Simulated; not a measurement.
# CuSbRh2: a trial structure relaxed, part 3 of 4

Where does CuSbRh2 go from the start given, MAX phase (211) type (P6_3/mmc, No. 194)?

DFT PBE, scalar-relativistic, plane waves, PAW. Earlier steps stand in the parts before.

**4. The relaxation**

Contents of input.yaml:

```yaml
crystal:
  lattice:
    - [3.2441429638, 0.0, 0.0]
    - [-1.6220714819, 2.8095102202, 0.0]
    - [0.0, 0.0, 14.6101388617]
  atoms:
    - { symbol: Cu, position: [0.0, 0.0, 0.5] }
    - { symbol: Cu, position: [0.0, 0.0, 0.0] }
    - { symbol: Sb, position: [0.3333333333, 0.6666666667, 0.75] }
    - { symbol: Sb, position: [0.6666666667, 0.3333333333, 0.25] }
    - { symbol: Rh, position: [0.3333333333, 0.6666666667, 0.3757047168] }
    - { symbol: Rh, position: [0.6666666667, 0.3333333333, 0.8757047168] }
    - { symbol: Rh, position: [0.6666666667, 0.3333333333, 0.6242952832] }
    - { symbol: Rh, position: [0.3333333333, 0.6666666667, 0.1242952832] }
basis:
  ecutwfc: 420
kpoints:
  mp_grid: { grid: [12, 12, 4] }
hamiltonian:
  xc: pbe
scf:
  occupations: { method: gaussian, width: 0.1 }
output:
  forces: true
  stress: true
  eigenvalues: true
relax:
  adjacent_minimum: "off"
  f_tol: 0.01
  max_steps: 80
  cell: { stress_tol: 0.05 }
```

Launch:

```sh
$ dft run input.yaml --threads 1 --pin off --max-ram 2560MiB --backend cpu --events-out ev --progress --plain --runs-dir out
```

The program printed:

```text
Warning: RAYON_NUM_THREADS=1 ignored (pool sized by the plan → 1); use --threads N
[... 10 set-up lines as earlier in the session ...]
Crystal: 8 atoms, lattice volume = 133.163 Å³
Basis set: ecut = 420 eV, 2665 PW (Γ), exchange–correlation on 48×48×200 points (8 copies of the dense FFT grid, shifted against one another)
Bands: 82, of which v1, the nominal top of the filled ones, is band 68 counted from 1 (67 counted from 0)
[... 1 set-up line as earlier in the session ...]
Space group: P63/mmc (ITA 194), of the structure as read, at distance tolerance 5.1e-5 Å
k-points: 57 of 576
[... 10 set-up lines as earlier in the session ...]
SCF iter   1: F=—  HF=-51830.094275 eV  |F-HF|=—  |Δ(HF+E_count)|=         —  Δρ=9.89e-3  dr2=8.21e-2  ethr=1.77e-3  ⟨swp⟩=5.6  Hψ=17132  notcnv=0  defer=109
preconditioner: auto → Kerker (q_TF=auto, 2.738 Å⁻¹)  [metal: Δε(μ)=0.010 eV  Ē_g=13.327 eV  σ=0.100 eV  W_gap=0.06  n_scr=54 (ndim 8)  ℏωp=30.2 eV  f_vac=0.000  D(μ)=6.64/eV (n_scr^D=66)]
SCF iter   2: F=—  HF=-51830.085704 eV  |F-HF|=—  |Δ(HF+E_count)|=   8.57e-3  Δρ=3.82e-3  dr2=1.56e-2  ethr=6.03e-5  ⟨swp⟩=1.8  Hψ=5680  notcnv=0  defer=155
SCF iter   3: F=—  HF=-51830.083436 eV  |F-HF|=—  |Δ(HF+E_count)|=   2.27e-3  Δρ=1.48e-3  dr2=3.00e-3  ethr=1.15e-5  ⟨swp⟩=2.4  Hψ=7415  notcnv=0  defer=155
SCF iter   4: F=—  HF=-51830.083217 eV  |F-HF|=—  |Δ(HF+E_count)|=   2.19e-4  Δρ=5.00e-4  dr2=2.80e-4  ethr=2.21e-6  ⟨swp⟩=2.0  Hψ=5140  notcnv=0  defer=155
SCF iter   5: F=—  HF=-51830.083219 eV  |F-HF|=—  |Δ(HF+E_count)|=   2.01e-6  Δρ=1.20e-4  dr2=2.53e-5  ethr=2.06e-7  ⟨swp⟩=2.0  Hψ=6803  notcnv=0  defer=155
SCF iter   6: F=—  HF=-51830.083193 eV  |F-HF|=—  |Δ(HF+E_count)|=   2.55e-5  Δρ=3.87e-5  dr2=2.07e-6  ethr=1.86e-8  ⟨swp⟩=2.0  Hψ=6302  notcnv=0  defer=155
SCF iter   7: F=—  HF=-51830.083193 eV  |F-HF|=—  |Δ(HF+E_count)|=   1.89e-7  Δρ=2.17e-5  dr2=1.02e-6  ethr=1.52e-9  ⟨swp⟩=2.1  Hψ=7798  notcnv=0  defer=155
SCF iter   8: F=—  HF=-51830.083193 eV  |F-HF|=—  |Δ(HF+E_count)|=   9.59e-8  Δρ=9.52e-6  dr2=1.73e-7  ethr=7.49e-10  ⟨swp⟩=2.4  Hψ=6367  notcnv=0  defer=155
SCF iter   9: F=-51830.083193 eV  HF=-51830.083193 eV  |F-HF|=2.25e-8  |Δ(HF+E_count)|=   4.00e-8  Δρ=2.96e-6  dr2=2.64e-8  ethr=7.35e-11  ⟨swp⟩=9.2  Hψ=19181  notcnv=0
SCF 1 converged in 9 iterations: F = -51830.083193 eV  dr2 = 2.64e-8
relax step   1: F+E_penalty+E_count = -51830.08319309 eV  Δ(F+E_penalty+E_count) = +0.000e0 eV  max|allowed force component| = 1.186e-2 eV/Å  Δτ_max = 0.0000 Å  P = -0.061 GPa  Ω = 133.163 Å³  (9 SCF iters, dr2 threshold 1.00e-7 eV, accepted)
Crystal: 8 atoms, lattice volume = 132.386 Å³
Basis set: ecut = 420 eV, 2629 PW (Γ), exchange–correlation on 48×48×200 points (8 copies of the dense FFT grid, shifted against one another)
[... 2 set-up lines as earlier in the session ...]
iter 1 solved again at ethr=1.92e-6 eV; its pass at ethr=3.10e-3 eV (dr2=2.61e-3 eV) is discarded
SCF iter   1: F=—  HF=-51830.088839 eV  |F-HF|=—  |Δ(HF+E_count)|=         —  Δρ=1.64e-3  dr2=2.55e-3  ethr=1.92e-6  ⟨swp⟩=2.2  Hψ=22211  notcnv=0
preconditioner: auto → Kerker (q_TF=auto, 2.741 Å⁻¹)  [metal: Δε(μ)=0.029 eV  Ē_g=13.334 eV  σ=0.100 eV  W_gap=0.16  n_scr=54 (ndim 8)  ℏωp=30.3 eV  f_vac=0.000  D(μ)=6.47/eV (n_scr^D=66)]
SCF iter   2: F=—  HF=-51830.088486 eV  |F-HF|=—  |Δ(HF+E_count)|=   3.52e-4  Δρ=7.70e-4  dr2=7.53e-4  ethr=1.88e-6  ⟨swp⟩=2.4  Hψ=5961  notcnv=0
SCF iter   3: F=—  HF=-51830.088395 eV  |F-HF|=—  |Δ(HF+E_count)|=   9.14e-5  Δρ=3.15e-4  dr2=1.62e-4  ethr=5.54e-7  ⟨swp⟩=1.8  Hψ=6310  notcnv=0
SCF iter   4: F=—  HF=-51830.088358 eV  |F-HF|=—  |Δ(HF+E_count)|=   3.74e-5  Δρ=1.27e-4  dr2=5.39e-5  ethr=1.19e-7  ⟨swp⟩=2.0  Hψ=6184  notcnv=0
SCF iter   5: F=—  HF=-51830.088353 eV  |F-HF|=—  |Δ(HF+E_count)|=   4.93e-6  Δρ=4.44e-5  dr2=7.55e-6  ethr=3.96e-8  ⟨swp⟩=1.0  Hψ=4676  notcnv=0
SCF iter   6: F=-51830.088352 eV  HF=-51830.088352 eV  |F-HF|=3.56e-7  |Δ(HF+E_count)|=   5.17e-7  Δρ=9.19e-6  dr2=2.45e-7  ethr=4.87e-10  ⟨swp⟩=4.7  Hψ=18075  notcnv=0
SCF 2 converged in 6 iterations: F = -51830.088352 eV  dr2 = 2.45e-7
relax step   2: F+E_penalty+E_count = -51830.08835180 eV  Δ(F+E_penalty+E_count) = -5.159e-3 eV  max|allowed force component| = 8.059e-3 eV/Å  Δτ_max = 0.0010 Å  P = +0.359 GPa  Ω = 132.386 Å³  energy of the carried Pulay correction = +4.510e-4 eV  (6 SCF iters, dr2 threshold 6.62e-7 eV, accepted)
Crystal: 8 atoms, lattice volume = 132.641 Å³
Basis set: ecut = 420 eV, 2641 PW (Γ), exchange–correlation on 48×48×200 points (8 copies of the dense FFT grid, shifted against one another)
iter 1 solved again at ethr=6.51e-7 eV; its pass at ethr=3.10e-3 eV (dr2=8.85e-4 eV) is discarded
SCF iter   1: F=—  HF=-51830.088338 eV  |F-HF|=—  |Δ(HF+E_count)|=         —  Δρ=1.18e-3  dr2=8.80e-4  ethr=6.51e-7  ⟨swp⟩=2.4  Hψ=22744  notcnv=0
preconditioner: auto → Kerker (q_TF=auto, 2.740 Å⁻¹)  [metal: Δε(μ)=0.039 eV  Ē_g=13.315 eV  σ=0.100 eV  W_gap=0.22  n_scr=54 (ndim 8)  ℏωp=30.2 eV  f_vac=0.000  D(μ)=6.24/eV (n_scr^D=66)]
SCF iter   2: F=—  HF=-51830.088300 eV  |F-HF|=—  |Δ(HF+E_count)|=   3.78e-5  Δρ=6.49e-4  dr2=4.05e-4  ethr=6.47e-7  ⟨swp⟩=1.0  Hψ=4674  notcnv=0
SCF iter   3: F=—  HF=-51830.088270 eV  |F-HF|=—  |Δ(HF+E_count)|=   3.00e-5  Δρ=2.45e-4  dr2=8.16e-5  ethr=2.98e-7  ⟨swp⟩=2.1  Hψ=7140  notcnv=0
SCF iter   4: F=—  HF=-51830.088254 eV  |F-HF|=—  |Δ(HF+E_count)|=   1.68e-5  Δρ=9.44e-5  dr2=1.82e-5  ethr=6.00e-8  ⟨swp⟩=2.0  Hψ=6731  notcnv=0
SCF iter   5: F=—  HF=-51830.088252 eV  |F-HF|=—  |Δ(HF+E_count)|=   1.43e-6  Δρ=3.43e-5  dr2=2.76e-6  ethr=1.34e-8  ⟨swp⟩=1.0  Hψ=4675  notcnv=0
SCF iter   6: F=-51830.088252 eV  HF=-51830.088252 eV  |F-HF|=1.80e-7  |Δ(HF+E_count)|=   1.90e-7  Δρ=8.12e-6  dr2=1.33e-7  ethr=5.88e-10  ⟨swp⟩=5.6  Hψ=16423  notcnv=0
SCF 3 converged in 6 iterations: F = -51830.088252 eV  dr2 = 1.33e-7
relax step   3: F+E_penalty+E_count = -51830.08825186 eV  Δ(F+E_penalty+E_count) = +9.995e-5 eV  max|allowed force component| = 8.491e-2 eV/Å  Δτ_max = 0.0025 Å  P = -0.396 GPa  Ω = 132.641 Å³  energy of the carried Pulay correction = +3.024e-4 eV  (6 SCF iters, dr2 threshold 8.00e-7 eV, accepted)
Crystal: 8 atoms, lattice volume = 132.467 Å³
iter 1 solved again at ethr=3.52e-7 eV; its pass at ethr=3.10e-3 eV (dr2=4.79e-4 eV) is discarded
SCF iter   1: F=—  HF=-51830.090026 eV  |F-HF|=—  |Δ(HF+E_count)|=         —  Δρ=9.26e-4  dr2=4.68e-4  ethr=3.52e-7  ⟨swp⟩=3.0  Hψ=21418  notcnv=0
preconditioner: auto → Kerker (q_TF=auto, 2.740 Å⁻¹)  [metal: Δε(μ)=0.037 eV  Ē_g=13.333 eV  σ=0.100 eV  W_gap=0.20  n_scr=54 (ndim 8)  ℏωp=30.3 eV  f_vac=0.000  D(μ)=6.20/eV (n_scr^D=66)]
SCF iter   2: F=—  HF=-51830.090012 eV  |F-HF|=—  |Δ(HF+E_count)|=   1.45e-5  Δρ=4.89e-4  dr2=2.08e-4  ethr=3.44e-7  ⟨swp⟩=1.0  Hψ=4674  notcnv=0
SCF iter   3: F=—  HF=-51830.089985 eV  |F-HF|=—  |Δ(HF+E_count)|=   2.63e-5  Δρ=1.20e-4  dr2=3.78e-5  ethr=1.53e-7  ⟨swp⟩=1.1  Hψ=4680  notcnv=0
SCF iter   4: F=—  HF=-51830.089980 eV  |F-HF|=—  |Δ(HF+E_count)|=   5.06e-6  Δρ=7.90e-5  dr2=1.59e-5  ethr=2.78e-8  ⟨swp⟩=2.0  Hψ=6292  notcnv=0
iter 5 did not close the SCF: its close was put off for the readings that it lacked (scf_convergence_deferred on its scf_iter line)
SCF iter   5: F=-51830.089978 eV  HF=-51830.089979 eV  |F-HF|=7.26e-7  |Δ(HF+E_count)|=   1.66e-6  Δρ=1.57e-5  dr2=7.89e-7  ethr=1.17e-8  ⟨swp⟩=1.0  Hψ=4675  notcnv=0
SCF iter   6: F=-51830.089979 eV  HF=-51830.089979 eV  |F-HF|=2.79e-8  |Δ(HF+E_count)|=   5.00e-8  Δρ=6.56e-6  dr2=4.42e-8  ethr=5.80e-10  ⟨swp⟩=3.2  Hψ=16256  notcnv=0
SCF 4 converged in 6 iterations: F = -51830.089979 eV  dr2 = 4.42e-8
relax step   4: F+E_penalty+E_count = -51830.08997878 eV  Δ(F+E_penalty+E_count) = -1.727e-3 eV  max|allowed force component| = 6.254e-4 eV/Å  Δτ_max = 0.0061 Å  P = +0.050 GPa  Ω = 132.467 Å³  energy of the carried Pulay correction = +4.036e-4 eV  (6 SCF iters, dr2 threshold 8.00e-7 eV, accepted)
Crystal: 8 atoms, lattice volume = 132.537 Å³
iter 1 solved again at ethr=9.31e-9 eV; its pass at ethr=3.10e-3 eV (dr2=1.27e-5 eV) is discarded
SCF iter   1: F=—  HF=-51830.089929 eV  |F-HF|=—  |Δ(HF+E_count)|=         —  Δρ=9.84e-5  dr2=9.76e-6  ethr=9.31e-9  ⟨swp⟩=3.1  Hψ=20344  notcnv=0
preconditioner: auto → Kerker (q_TF=auto, 2.740 Å⁻¹)  [metal: Δε(μ)=0.036 eV  Ē_g=13.329 eV  σ=0.100 eV  W_gap=0.20  n_scr=54 (ndim 8)  ℏωp=30.3 eV  f_vac=0.000  D(μ)=6.21/eV (n_scr^D=66)]
SCF iter   2: F=—  HF=-51830.089948 eV  |F-HF|=—  |Δ(HF+E_count)|=   1.92e-5  Δρ=3.92e-5  dr2=2.42e-6  ethr=7.17e-9  ⟨swp⟩=2.1  Hψ=5704  notcnv=0
SCF iter   3: F=—  HF=-51830.089948 eV  |F-HF|=—  |Δ(HF+E_count)|=   4.07e-7  Δρ=1.73e-5  dr2=5.98e-7  ethr=1.78e-9  ⟨swp⟩=2.1  Hψ=6417  notcnv=0
SCF iter   4: F=—  HF=-51830.089948 eV  |F-HF|=—  |Δ(HF+E_count)|=   7.02e-8  Δρ=7.55e-6  dr2=2.36e-7  ethr=4.40e-10  ⟨swp⟩=2.0  Hψ=5830  notcnv=0
SCF iter   5: F=—  HF=-51830.089948 eV  |F-HF|=—  |Δ(HF+E_count)|=   2.11e-8  Δρ=3.30e-6  dr2=3.92e-8  ethr=1.74e-10  ⟨swp⟩=1.0  Hψ=4676  notcnv=0
SCF iter   6: F=-51830.089948 eV  HF=-51830.089948 eV  |F-HF|=1.22e-9  |Δ(HF+E_count)|=   1.70e-9  Δρ=7.12e-7  dr2=9.38e-10  ethr=4.99e-12  ⟨swp⟩=3.2  Hψ=16967  notcnv=0
SCF 5 converged in 6 iterations: F = -51830.089948 eV  dr2 = 9.38e-10
relax step   5: F+E_penalty+E_count = -51830.08994781 eV  Δ(F+E_penalty+E_count) = +3.097e-5 eV  max|allowed force component| = 1.986e-4 eV/Å  Δτ_max = 0.0001 Å  P = -0.007 GPa  Ω = 132.537 Å³  energy of the carried Pulay correction = +3.633e-4 eV  (6 SCF iters, dr2 threshold 6.78e-9 eV, accepted)
[... 1 set-up line as earlier in the session ...]
iter 1 solved again at ethr=1.26e-7 eV; its pass at ethr=3.10e-3 eV (dr2=1.72e-4 eV) is discarded
SCF iter   1: F=—  HF=-51830.089445 eV  |F-HF|=—  |Δ(HF+E_count)|=         —  Δρ=2.66e-4  dr2=2.30e-6  ethr=1.26e-7  ⟨swp⟩=3.1  Hψ=29876  notcnv=0
SCF iter   2: F=—  HF=-51830.089670 eV  |F-HF|=—  |Δ(HF+E_count)|=   2.25e-4  Δρ=1.35e-4  dr2=5.95e-7  ethr=1.69e-9  ⟨swp⟩=2.0  Hψ=5736  notcnv=0
SCF iter   3: F=—  HF=-51830.089753 eV  |F-HF|=—  |Δ(HF+E_count)|=   8.32e-5  Δρ=7.68e-6  dr2=1.49e-8  ethr=4.37e-10  ⟨swp⟩=1.0  Hψ=4674  notcnv=0
SCF iter   4: F=—  HF=-51830.089753 eV  |F-HF|=—  |Δ(HF+E_count)|=   1.51e-7  Δρ=1.94e-6  dr2=3.21e-9  ethr=1.10e-11  ⟨swp⟩=2.0  Hψ=8568  notcnv=0
SCF iter   5: F=—  HF=-51830.089753 eV  |F-HF|=—  |Δ(HF+E_count)|=   4.24e-9  Δρ=5.58e-7  dr2=4.00e-10  ethr=2.36e-12  ⟨swp⟩=1.5  Hψ=4731  notcnv=0
SCF iter   6: F=-51830.089753 eV  HF=-51830.089753 eV  |F-HF|=2.18e-11  |Δ(HF+E_count)|=  3.57e-10  Δρ=1.14e-7  dr2=2.77e-11  ethr=1.00e-12  ⟨swp⟩=4.9  Hψ=16795  notcnv=0
SCF 6 converged in 6 iterations: F = -51830.089753 eV  dr2 = 2.77e-11
relax step   6: F+E_penalty+E_count = -51830.08975295 eV  Δ(F+E_penalty+E_count) = +1.949e-4 eV  max|allowed force component| = 1.221e-4 eV/Å  Δτ_max = 0.0000 Å  P = -0.008 GPa  Ω = 132.537 Å³  stress off target by 1.35e-2 GPa  SCF on the basis re-selected at this cell (its energy is not comparable with the rows above)  (6 SCF iters)
basis re-selected at this cell: Δ(F+E_penalty+E_count) = +1.949e-4 eV, ΔP = -0.001 GPa vs the last step (what re-selecting the basis moved, of the pressure what is left beyond the Pulay correction that the steps carried, after the strain that the cell walked since its last selection, with what the two solves' SCF thresholds leave and, on support functions, any second-order correction that the steps lacked; it is no measure of the basis error at this ecutwfc). This SCF's stress stands 1.35e-2 GPa from its target on what of the cell is left free (relax.cell.stress_tol is 5.00e-2 GPa) and its largest allowed force component is 1.22e-4 eV/Å (relax.f_tol is 1.00e-2 eV/Å): within both
SCF converged after 6 iterations
Free energy (F): -51830.089753 eV
Harris-Foulkes:  -51830.089753 eV  (|F-HF|=2.18e-11)
Internal energy: -51830.058687 eV  (E = F + TS)
E sigma→0 (E₀):  -51830.074220 eV
Entropy (-TS):   -0.031066 eV (-3.883 meV/atom)
Fermi energy:    16.492748 eV
--- Per-component energies (eV) ---
  E_band       = -1529.022971
  E_kinetic    = 3319.476245
  E_local      = -19251.403142  (includes V_loc(G=0)·N_el)
  E_nonlocal   = 2946.390853
  E_hartree    = 8000.717166
  E_xc         = -1341.999999
  E_vxc        = -1535.879527  (∫ρ·V_xc dr)
  E_paw        = -26842.989077  (= ΣΔE_a)
  E_vpaw       = -3009.045627  (= ΣTr[D̂ρ^β])
  E_aug_tail   = 0.003932  (compensation charges beyond the density's cutoff)
  E_ewald      = -18660.254665
  E_smearing   = -0.031066  (= −TS)
  E_closure    = 0.000000  (closes the sum)
  Σ components = -51830.089753   (vs F -51830.089753, Δ=0.00e0)
--- Forces (eV/Å), atoms counted from 1 ---
  atom   1  Cu     0.00000000     0.00000000     0.00000000
  atom   2  Cu     0.00000000     0.00000000    -0.00000000
  atom   3  Sb     0.00000000     0.00000000     0.00000000
  atom   4  Sb     0.00000000    -0.00000000     0.00000000
  atom   5  Rh    -0.00000000     0.00000000    -0.00012210
  atom   6  Rh    -0.00000000    -0.00000000    -0.00012210
  atom   7  Rh    -0.00000000    -0.00000000     0.00012210
  atom   8  Rh    -0.00000000     0.00000000     0.00012210
  max |Σ_I F_I| component: 2.31e-17 eV/Å
--- Stress (GPa, compression-positive) ---
       -0.013463       0.000000       0.000000
        0.000000      -0.013463       0.000000
        0.000000       0.000000       0.003141
  P = ⅓ Tr σ = -0.0079 GPa (-0.079 kbar)
--- Band table (eV; the first three rows and the last of 57) ---
  k-point 0: bands = ["-95.0206", "-95.0205", "-61.3899", "-61.3899", "-61.3896", "-61.3895", "-52.4621", "-52.4621", "-52.3721", "-52.3721", "-52.3721", "-52.3721", "-29.4668", "-29.4636", "-29.4579", "-29.4547", "-29.2170", "-29.2170", "-29.2169", "-29.2169", "-29.2167", "-29.2167", "-29.2165", "-29.2165", "-12.9510", "-12.9510", "-12.9510", "-12.9510", "-12.8213", "-12.8213", "-12.7934", "-12.7934", "-12.7934", "-12.7934", "3.6528", "3.6760", "9.6099", "10.3889", "11.1915", "12.4851", "12.7286", "12.7754", "13.5824", "13.5824", "13.8107", "13.8107", "14.1599", "14.1599", "14.1976", "14.1976", "14.2315", "14.2315", "14.5612", "14.5612", "14.5938", "14.6732", "15.0519", "15.0519", "15.2336", "15.2367", "15.2367", "15.3765", "15.4613", "15.4613", "15.5420", "15.5420", "15.7909", "15.7909", "16.0899", "16.0899", "16.9212", "18.4693", "22.6131", "22.6131", "22.7491", "22.7491", "24.0648", "26.1057", "26.6301", "27.4872", "27.8050", "27.8050"]
  k-point 1: bands = ["-95.0205", "-95.0205", "-61.3899", "-61.3899", "-61.3896", "-61.3895", "-52.4621", "-52.4621", "-52.3721", "-52.3721", "-52.3721", "-52.3721", "-29.4664", "-29.4642", "-29.4573", "-29.4551", "-29.2170", "-29.2170", "-29.2169", "-29.2169", "-29.2166", "-29.2166", "-29.2165", "-29.2165", "-12.9510", "-12.9510", "-12.9510", "-12.9510", "-12.8213", "-12.8213", "-12.7934", "-12.7934", "-12.7934", "-12.7934", "3.6562", "3.6726", "9.6821", "10.1862", "11.4553", "12.3092", "12.7571", "12.7764", "13.6047", "13.6047", "13.7562", "13.7562", "14.2016", "14.2016", "14.2137", "14.2137", "14.2497", "14.2497", "14.5115", "14.5115", "14.5910", "14.6407", "15.0714", "15.0714", "15.1964", "15.1964", "15.2534", "15.3513", "15.4783", "15.4783", "15.5329", "15.5329", "15.8458", "15.8458", "16.0537", "16.0537", "17.1571", "18.2345", "22.6329", "22.6329", "22.7291", "22.7291", "24.3875", "25.9000", "26.6421", "27.0656", "27.7915", "27.8047"]
  k-point 2: bands = ["-95.0205", "-95.0205", "-61.3899", "-61.3899", "-61.3896", "-61.3896", "-52.4621", "-52.4621", "-52.3721", "-52.3721", "-52.3721", "-52.3721", "-29.4655", "-29.4655", "-29.4560", "-29.4560", "-29.2170", "-29.2170", "-29.2170", "-29.2170", "-29.2166", "-29.2166", "-29.2166", "-29.2166", "-12.9510", "-12.9510", "-12.9510", "-12.9510", "-12.8213", "-12.8213", "-12.7934", "-12.7934", "-12.7934", "-12.7934", "3.6644", "3.6644", "9.8885", "9.8885", "11.9132", "11.9132", "12.7748", "12.7748", "13.6680", "13.6680", "13.6680", "13.6680", "14.2111", "14.2111", "14.2111", "14.2111", "14.3867", "14.3867", "14.3867", "14.3867", "14.5995", "14.5995", "15.1252", "15.1252", "15.1252", "15.1252", "15.3006", "15.3006", "15.5086", "15.5086", "15.5086", "15.5086", "15.9583", "15.9583", "15.9583", "15.9583", "17.6953", "17.6953", "22.6809", "22.6809", "22.6809", "22.6809", "25.1661", "25.1661", "26.7160", "26.7160", "27.8051", "27.8051"]
  k-point 56: bands = ["-95.0203", "-95.0203", "-61.3824", "-61.3824", "-61.3823", "-61.3823", "-52.4618", "-52.4618", "-52.3751", "-52.3751", "-52.3751", "-52.3751", "-29.4514", "-29.4514", "-29.4462", "-29.4462", "-29.2784", "-29.2784", "-29.2770", "-29.2770", "-29.2765", "-29.2765", "-29.2758", "-29.2758", "-12.8917", "-12.8917", "-12.8891", "-12.8891", "-12.8297", "-12.8297", "-12.8231", "-12.8231", "-12.7430", "-12.7430", "7.6122", "7.6122", "10.9509", "10.9509", "11.1647", "11.1647", "12.3229", "12.3229", "13.1465", "13.1465", "13.5766", "13.5766", "13.6228", "13.6228", "14.0310", "14.0310", "14.1674", "14.1674", "14.3044", "14.3044", "14.5110", "14.5110", "15.4320", "15.4320", "15.5169", "15.5169", "15.5279", "15.5279", "15.6312", "15.6312", "16.5216", "16.5216", "16.7584", "16.7584", "16.9574", "16.9574", "18.7830", "18.7830", "19.8214", "19.8214", "19.8379", "19.8379", "21.1777", "21.1777", "22.0818", "22.0818", "22.1412", "22.1412"]
--- Relaxed structure (5 steps of the walk, 5 accepted, 1 SCFs on fresh bases) ---
  F+E_penalty+E_count = -51830.08975295 eV   max|allowed force component| = 1.221e-4 eV/Å   (the final SCF, on the basis selected at the relaxed cell)
  cell:  # Å, volume = 132.5366 Å³
    - [3.2136796367779077, 2.1004461753666976e-36, 0.0]
    - [-1.6068398183889538, 2.7831282050744153, 0.0]
    - [0.0, 0.0, 14.818358918801271]
  atoms:
    - { symbol: Cu, position: [-1.101259772693227e-34, -6.105268257789746e-35, 0.49999999999999994] }
    - { symbol: Cu, position: [-9.063872132541712e-35, -7.247774598428762e-35, -5.565666672038131e-21] }
    - { symbol: Sb, position: [0.3333333333333333, 0.6666666666666666, 0.7499999999999999] }
    - { symbol: Sb, position: [0.6666666666666666, 0.3333333333333333, 0.24999999999999997] }
    - { symbol: Rh, position: [0.3333333333333333, 0.6666666666666666, 0.3755189225857664] }
    - { symbol: Rh, position: [0.6666666666666666, 0.3333333333333333, 0.8755189225857664] }
    - { symbol: Rh, position: [0.6666666666666666, 0.3333333333333333, 0.6244810774142335] }
    - { symbol: Rh, position: [0.3333333333333333, 0.6666666666666666, 0.12448107741423352] }
```

Wall time 6.2 min (1 thread of Arm Neoverse N1, shared host); peak memory 0.73 GiB.

Step by step:

```
step  E - E(step 1) (eV/cell)  largest force component (eV/Å)  pressure (GPa)  volume (Å³)
   1                   0.0000                          0.0119           -0.06       133.16
   2                  -0.0052                          0.0081            0.36       132.39
   3                  -0.0051                          0.0849           -0.40       132.64
   4                  -0.0068                          0.0006            0.05       132.47
   5                  -0.0068                          0.0002           -0.01       132.54
   6                  -0.0066                          0.0001           -0.01       132.54
```

Step 1 is the start. Step 6 repeats the geometry before it on a plane-wave basis chosen anew for that cell, so its energy need not be comparable with the rows above.

|  | before | after | change |
| --- | --- | --- | --- |
| a (Å) | 3.244 | 3.214 | -0.9 % |
| b (Å) | 3.244 | 3.214 | -0.9 % |
| c (Å) | 14.610 | 14.818 | +1.4 % |
| volume (Å³/atom) | 16.65 | 16.57 | -0.5 % |
| shortest distance (Å) | 2.609 | 2.616 | +0.3 % |
| space group (0.01 Å) | P6_3/mmc | P6_3/mmc | same |

Forces and stress were held to the start's 24 operations: a distortion of lower symmetry was not tested.

(Part 3 of 4 ends here.)
